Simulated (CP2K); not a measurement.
# CH3BOS (SMILES BSC=O), step by step, part 2 of 2

CP2K 2026.2. The steps go on from the part before.

**3. Vibrational wavenumbers at GFN2-xTB (run 2)**

qs.inp reads:

```
&GLOBAL
    PROJECT_NAME qs
    RUN_TYPE VIBRATIONAL_ANALYSIS
    PRINT_LEVEL LOW
&END GLOBAL

&FORCE_EVAL
    METHOD Quickstep
    &DFT
        CHARGE 0
        MULTIPLICITY 1
        &QS
            METHOD XTB
            EPS_DEFAULT 1.0E-10
            &XTB
                GFN_TYPE TBLITE
                &TBLITE
                    METHOD GFN2
                &END TBLITE
                CHECK_ATOMIC_CHARGES F
            &END XTB
        &END QS
        &POISSON
            PERIODIC NONE
            POISSON_SOLVER ANALYTIC
        &END POISSON
        &SCF
            SCF_GUESS ATOMIC
            EPS_SCF 1.0E-08
            MAX_SCF 150
            ADDED_MOS 8
            &DIAGONALIZATION
                ALGORITHM STANDARD
            &END DIAGONALIZATION
            &MIXING
                METHOD DIRECT_P_MIXING
                ALPHA 0.4
            &END MIXING
            &SMEAR ON
                METHOD FERMI_DIRAC
                ELECTRONIC_TEMPERATURE [K] 300
            &END SMEAR
        &END SCF
        &PRINT
            &MOMENTS
                PERIODIC F
                REFERENCE COM
                MAX_MOMENT 1
            &END MOMENTS
            &MULLIKEN OFF
            &END MULLIKEN
            &HIRSHFELD OFF
            &END HIRSHFELD
        &END PRINT
    &END DFT
    &SUBSYS
        &CELL
            ABC [angstrom] 14.4 13.2 16.5
            PERIODIC NONE
        &END CELL
        &COORD
            UNIT bohr
            B     13.8749588    11.7996767    13.4416427
            S     11.3104171    12.5424524    15.4473470
            C     12.7566208    13.1020438    18.4488198
            O     14.9542305    12.9592467    18.8803860
            H     15.9119758    11.7921348    14.2710775
            H     13.3954994    11.3462501    11.3434193
            H     11.2999934    13.5981083    19.8376778
        &END COORD
        &TOPOLOGY
            &CENTER_COORDINATES
            &END CENTER_COORDINATES
        &END TOPOLOGY
    &END SUBSYS
&END FORCE_EVAL

&VIBRATIONAL_ANALYSIS
    DX 0.005
    INTENSITIES T
    NPROC_REP 1
    &PRINT
        &PROGRAM_RUN_INFO ON
        &END PROGRAM_RUN_INFO
    &END PRINT
&END VIBRATIONAL_ANALYSIS
```

The run is started by

```
$ OMP_NUM_THREADS=1 cp2k.psmp qs.inp > qs.out
```

Log:

```text
CP2K| version string:                                       CP2K version 2026.2
 CP2K| Input file name                                                    qs.inp

 GLOBAL| Basis set file name                                           BASIS_SET
 GLOBAL| Potential file name                                           POTENTIAL
 GLOBAL| Coordinate file name                                      __STD_INPUT__
 GLOBAL| Method name                                                        CP2K
 GLOBAL| Project name                                                         qs
 GLOBAL| Run type                                           VIBRATIONAL_ANALYSIS
 GLOBAL| FFT library                                                       FFTW3
 GLOBAL| Diagonalization library                                       ScaLAPACK
 GLOBAL| Global print level                                                  LOW
 GLOBAL| Total number of message passing processes                             1
 GLOBAL| Number of threads for this process                                    1
 GLOBAL| CPU model name                                                  UNKNOWN

 GENERATE|  Preliminary Number of Bonds generated:                             0
 GENERATE|  Achieved consistency in connectivity generation.

                  #####   #####        #     #   #     #       #
                 #     # #     #      #    ##### #     #   # #####  ####
                 #     # #           #       #   ###   #       #   #    #
                 #     #  #####     #        #   #  #  #   #   #   ######
                 #   # #       #   #         #   #   # #   #   #   #
                 #    #  #     #  #          #   #  #  # # #   #    #   #
                  #### #  #####  #           #   ###   ##  #   #     ###

                                   GFN2-xTB
                                 Version 0.0

 TOTAL NUMBERS AND MAXIMUM NUMBERS

  Total number of            - Atomic kinds:                                   5
                             - Atoms:                                          7
                             - Shell sets:                                    12
                             - Shells:                                        12
                             - Primitive Cartesian functions:                 44
                             - Cartesian basis functions:                     25
                             - Spherical basis functions:                     24

  Maximum angular momentum of the orbital basis functions:                     2

 SCF PARAMETERS         Density guess:                                    ATOMIC
                        --------------------------------------------------------
                        max_scf:                                             150
                        max_scf_history:                                       0
                        max_diis:                                              4
                        --------------------------------------------------------
                        eps_scf:                                        1.00E-08
                        eps_scf_history:                                0.00E+00
                        eps_diis:                                       1.00E-01
                        eps_eigval:                                     1.00E-05
                        --------------------------------------------------------
                        level_shift [a.u.]:                             0.000000
                        added MOs                                        13    0
                        --------------------------------------------------------
                        Mixing method:                           DIRECT_P_MIXING
                        --------------------------------------------------------
                        Smear method:                                FERMI_DIRAC
                        Electronic temperature [K]:                        300.0
                        Electronic temperature [a.u.]:                  9.50E-04
                        Accuracy threshold:                             1.00E-10
                        --------------------------------------------------------
                        No outer SCF

 *******************************************************************************
 *******************************************************************************
 **                                                                           **
 **  #  #   #    #                  #     #                      ##           **
 **  #  #        ###   # ##   ###  ####         ##   # #    ###   #           **
 **  #  #   #    #  #  ##    #  #   #     #    #  #  ## #  #  #   #           **
 **   ##    #    #  #  #     # ##   #     #    #  #  #  #  # ##   #           **
 **   ##    #    ###   #      # #    ##   #     ##   #  #   # #  ###          **
 **                                                                           **
 **   ##               ##                 #                                   **
 **  #  #  # #    ###   #    #  #   ###         ###                           **
 **  #  #  ## #  #  #   #    #  #  ##     #    ##                             **
 **                           ##                                              **
 **                                       2008 - 2015                         **
 *******************************************************************************
 *******************************************************************************

  (   0 :    0,   0)

[... 11 lines left out ...]
  Dipole moment [Debye]
[... 11 lines left out ...]
  Dipole moment [Debye]
[... 11 lines left out ...]
  Dipole moment [Debye]
[... 11 lines left out ...]
  Dipole moment [Debye]
[... 11 lines left out ...]
  Dipole moment [Debye]
[... 11 lines left out ...]
  Dipole moment [Debye]
[... 11 lines left out ...]
  Dipole moment [Debye]
[... 11 lines left out ...]
  Dipole moment [Debye]
[... 11 lines left out ...]
  Dipole moment [Debye]
[... 11 lines left out ...]
  Dipole moment [Debye]
[... 11 lines left out ...]
  Dipole moment [Debye]
[... 11 lines left out ...]
  Dipole moment [Debye]
[... 11 lines left out ...]
  Dipole moment [Debye]
[... 11 lines left out ...]
  Dipole moment [Debye]
[... 11 lines left out ...]
  Dipole moment [Debye]
[... 11 lines left out ...]
  Dipole moment [Debye]
[... 11 lines left out ...]
  Dipole moment [Debye]
[... 11 lines left out ...]
  Dipole moment [Debye]
[... 11 lines left out ...]
  Dipole moment [Debye]
[... 11 lines left out ...]
  Dipole moment [Debye]
[... 11 lines left out ...]
  Dipole moment [Debye]
[... 11 lines left out ...]
  Dipole moment [Debye]
[... 11 lines left out ...]
  Dipole moment [Debye]
[... 11 lines left out ...]
  Dipole moment [Debye]
[... 11 lines left out ...]
  Dipole moment [Debye]
[... 11 lines left out ...]
  Dipole moment [Debye]
[... 11 lines left out ...]
  Dipole moment [Debye]
[... 11 lines left out ...]
  Dipole moment [Debye]
[... 11 lines left out ...]
  Dipole moment [Debye]
[... 11 lines left out ...]
  Dipole moment [Debye]
[... 11 lines left out ...]
  Dipole moment [Debye]
[... 11 lines left out ...]
  Dipole moment [Debye]
[... 11 lines left out ...]
  Dipole moment [Debye]
[... 11 lines left out ...]
  Dipole moment [Debye]
[... 11 lines left out ...]
  Dipole moment [Debye]
[... 11 lines left out ...]
  Dipole moment [Debye]
[... 11 lines left out ...]
  Dipole moment [Debye]
[... 11 lines left out ...]
  Dipole moment [Debye]
[... 11 lines left out ...]
  Dipole moment [Debye]
[... 11 lines left out ...]
  Dipole moment [Debye]
[... 11 lines left out ...]
  Dipole moment [Debye]
[... 11 lines left out ...]
  Dipole moment [Debye]
[... 66 lines left out ...]
 VIB| Hessian in cartesian coordinates (mass weighted)
[... 82 lines left out ...]
                  16            17            18            19            20
     1 B   -3.046026E-01 -2.816704E-02  1.415651E-02 -1.532618E-01  2.181742E-01
     2 B    8.887419E-02 -6.867973E-04 -1.834972E-03  4.019760E-02  4.178460E-02
     3 B    2.413379E-01 -1.472729E-02 -1.291639E-03  1.032704E-01  2.669395E-01
[... 17 lines of this table left out ...]
    21 H   -2.256598E-02  6.574517E-01 -8.383123E-02  4.710264E-04 -3.085836E-03

                  21
     1 B    6.767249E-04
     2 B   -7.795169E-05
     3 B    2.542385E-08
     4 S   -1.336917E-04
     5 S   -1.573301E-03
     6 S   -6.668065E-03
     7 C    1.996928E-01
     8 C   -6.145515E-02
     9 C   -1.630671E-01
    10 O    1.090276E-04
    11 O   -2.080367E-03
    12 O   -8.668658E-03
    13 H   -4.190664E-03
    14 H    9.316262E-04
    15 H    2.096054E-03
    16 H   -1.410775E-04
    17 H   -8.390314E-04
    18 H   -3.531685E-03
    19 H   -6.868964E-01
    20 H    2.294610E-01
    21 H    6.364851E-01

 VIB| Frequencies after removal of the rotations and translations

 VIB| Internal  Low frequencies ---
 VIB|  3.0683392E-01  1.1220189E+00  2.2764818E+00  4.7851634E+00  1.0091455E+01
 VIB|  1.2722454E+01  1.2758231E+01  1.3636356E+01  1.5420061E+01  2.6869282E+01
 VIB|  3.5022773E+01  6.5899849E+01  1.4928487E+02  1.5657522E+02  1.6990123E+02
 VIB| No Raman intensities available. Check input

 VIB|                        NORMAL MODES - CARTESIAN DISPLACEMENTS
 VIB|
 VIB|                         1                    2                    3
 VIB|Frequency (cm^-1)  1.2157268532E+02    2.3247936662E+02    3.3114363852E+02
 VIB|IR int (KM/Mole)   1.1519009380E+01    1.3767453274E+00    2.3241820459E-01
 VIB|Red.Masses (a.u.)  2.4261435613E+00    3.7624741539E+00    1.0596477345E+00
 VIB|Frc consts (a.u.)  1.3570003499E-03    7.6954460458E-03    4.3972969201E-03
  ATOM  EL               X     Y     Z       X     Y     Z       X     Y     Z
     1  B              -0.01 -0.12  0.03   -0.17 -0.06 -0.33    0.00  0.02 -0.00
     2  S               0.01  0.08 -0.02    0.10 -0.01 -0.00   -0.00 -0.03  0.01
     3  C              -0.03 -0.23  0.06   -0.01  0.01  0.06    0.00  0.04 -0.01
     4  O               0.02  0.16 -0.04   -0.04  0.06  0.25    0.00  0.01 -0.00
     5  H              -0.05 -0.49  0.12   -0.05 -0.15 -0.63   -0.06 -0.63  0.15
     6  H               0.01  0.06 -0.02   -0.52 -0.00 -0.26    0.07  0.70 -0.17
     7  H              -0.09 -0.77  0.18   -0.13 -0.00 -0.06    0.02  0.21 -0.05

 VIB|                         4                    5                    6
 VIB|Frequency (cm^-1)  4.8010111389E+02    6.9720616697E+02    7.8283415812E+02
 VIB|IR int (KM/Mole)   1.7899467808E+00    1.4700674383E+02    3.2497442597E+01
 VIB|Red.Masses (a.u.)  7.2849692183E+00    6.5680913490E+00    2.6242004203E+00
 VIB|Frc consts (a.u.)  6.3545469543E-02    1.2082396094E-01    6.0859443987E-02
  ATOM  EL               X     Y     Z       X     Y     Z       X     Y     Z
     1  B               0.07 -0.02 -0.05   -0.05  0.02  0.06   -0.17  0.07  0.28
     2  S               0.21  0.02  0.18    0.05  0.04  0.17    0.08 -0.03 -0.10
     3  C              -0.30  0.05  0.08    0.02 -0.15 -0.60    0.01 -0.01 -0.01
     4  O              -0.22 -0.06 -0.37   -0.07  0.03  0.09    0.01  0.00  0.01
     5  H               0.25 -0.15 -0.50   -0.07  0.04  0.11    0.01  0.01 -0.20
     6  H              -0.46  0.07  0.05   -0.03  0.02  0.07   -0.80  0.23  0.37
     7  H              -0.14  0.07  0.22   -0.15 -0.15 -0.70    0.01 -0.00 -0.02

 VIB|                         7                    8                    9
 VIB|Frequency (cm^-1)  7.8393409550E+02    8.1046356878E+02    8.6184144640E+02
 VIB|IR int (KM/Mole)   1.5584842381E+01    1.6212050181E+01    7.0957678755E-03
 VIB|Red.Masses (a.u.)  1.3220778365E+00    1.6982240904E+00    1.5622411849E+00
 VIB|Frc consts (a.u.)  3.0747341870E-02    4.2213701749E-02    4.3913118431E-02
  ATOM  EL               X     Y     Z       X     Y     Z       X     Y     Z
     1  B               0.01  0.17 -0.03   -0.20  0.02 -0.02    0.00  0.02 -0.01
     2  S               0.00 -0.02  0.00    0.09 -0.01 -0.01    0.00  0.02 -0.00
     3  C               0.00  0.03 -0.01   -0.02  0.01  0.03   -0.02 -0.20  0.05
     4  O              -0.00 -0.01  0.00   -0.02 -0.01 -0.03    0.01  0.06 -0.01
     5  H              -0.07 -0.68  0.16   -0.46  0.21  0.67   -0.00 -0.01  0.01
     6  H              -0.10 -0.66  0.17    0.46 -0.07 -0.13   -0.01 -0.16  0.04
     7  H              -0.01 -0.08  0.02   -0.05 -0.00 -0.01    0.10  0.93 -0.22

 VIB|                        10                   11                   12
 VIB|Frequency (cm^-1)  1.1376596613E+03    1.2988517728E+03    1.7816670031E+03
 VIB|IR int (KM/Mole)   9.7870153702E+01    6.2455572122E+01    4.9450523573E+02
 VIB|Red.Masses (a.u.)  1.1800968793E+00    1.1150993170E+00    1.1107304807E+01
 VIB|Frc consts (a.u.)  5.7800796809E-02    7.1190849879E-02    1.3342991473E+00
  ATOM  EL               X     Y     Z       X     Y     Z       X     Y     Z
     1  B              -0.10  0.03  0.08   -0.01 -0.00 -0.00   -0.01  0.00  0.00
     2  S               0.01 -0.00 -0.00    0.01 -0.00 -0.01    0.01 -0.00 -0.01
     3  C               0.00 -0.00  0.00   -0.02 -0.01 -0.07   -0.70  0.05 -0.13
     4  O              -0.00 -0.00 -0.00   -0.04  0.01  0.03    0.54 -0.04  0.10
     5  H               0.21 -0.18 -0.65   -0.01  0.00  0.00   -0.04  0.00 -0.01
     6  H               0.68 -0.09 -0.09    0.04 -0.01 -0.01    0.05 -0.01 -0.01
     7  H              -0.03 -0.00 -0.02    0.71  0.09  0.69   -0.32  0.10  0.28

 VIB|                        13                   14                   15
 VIB|Frequency (cm^-1)  2.6815890233E+03    2.7462864997E+03    2.8607676951E+03
 VIB|IR int (KM/Mole)   7.2225208606E+01    8.9593289827E+01    5.1713609073E+01
 VIB|Red.Masses (a.u.)  1.0417856112E+00    1.1317335822E+00    1.0773993593E+00
 VIB|Frc consts (a.u.)  2.8350076695E-01    3.2301845222E-01    3.3368243315E-01
  ATOM  EL               X     Y     Z       X     Y     Z       X     Y     Z
     1  B               0.05 -0.01 -0.03   -0.07 -0.01 -0.09    0.00 -0.00  0.00
     2  S               0.00 -0.00 -0.00   -0.00 -0.00 -0.00   -0.00 -0.00 -0.00
     3  C               0.00  0.00  0.00   -0.00 -0.00 -0.00    0.06 -0.02 -0.05
     4  O              -0.00  0.00  0.00    0.00 -0.00  0.00    0.00 -0.00 -0.00
     5  H              -0.68 -0.00 -0.29    0.62 -0.01  0.24   -0.00  0.00  0.00
     6  H               0.16  0.14  0.64    0.15  0.15  0.71   -0.00 -0.00 -0.00
     7  H               0.00 -0.00 -0.00   -0.00  0.00  0.00   -0.71  0.24  0.66

 MEMORY| Estimated peak process memory [MiB]                                 147

 -------------------------------------------------------------------------------
 -                                                                             -
 -                                T I M I N G                                  -
 -                                                                             -
 -------------------------------------------------------------------------------
 SUBROUTINE                       CALLS  ASD         SELF TIME        TOTAL TIME
                                MAXIMUM       AVERAGE  MAXIMUM  AVERAGE  MAXIMUM
 CP2K                                 1  1.0    0.002    0.002    1.140    1.140
 vb_anal                              1  2.0    1.119    1.119    1.133    1.133
 -------------------------------------------------------------------------------

 -------------------------------------------------------------------------------
```

Run time: 1.4 s. Hardware: 1 thread of Arm Neoverse V1, shared host.

**4. Summary of results**

What follows sums up all 2 parts.

| quantity | value |
| --- | --- |
| run 1, GFN2-xTB: total energy at the end | -12.20946 Eh |
| run 1, GFN2-xTB: dipole moment (from atomic charges alone) | 1.24 D |
| run 2, GFN2-xTB: lowest harmonic wavenumber | 122 cm⁻¹ |
| run 2, GFN2-xTB: highest harmonic wavenumber | 2861 cm⁻¹ |
| run 2, GFN2-xTB: zero-point energy | 105.3 kJ/mol |

In words: The dipole (run 1, GFN2-xTB) comes from point charges on the atoms alone, without atomic dipoles, so it is partial. The optimisation (run 1, GFN2-xTB) took 3 steps and changed the energy by -0.000 eV. All 15 modes (run 2, GFN2-xTB) are real, so the shape is a minimum at this level.
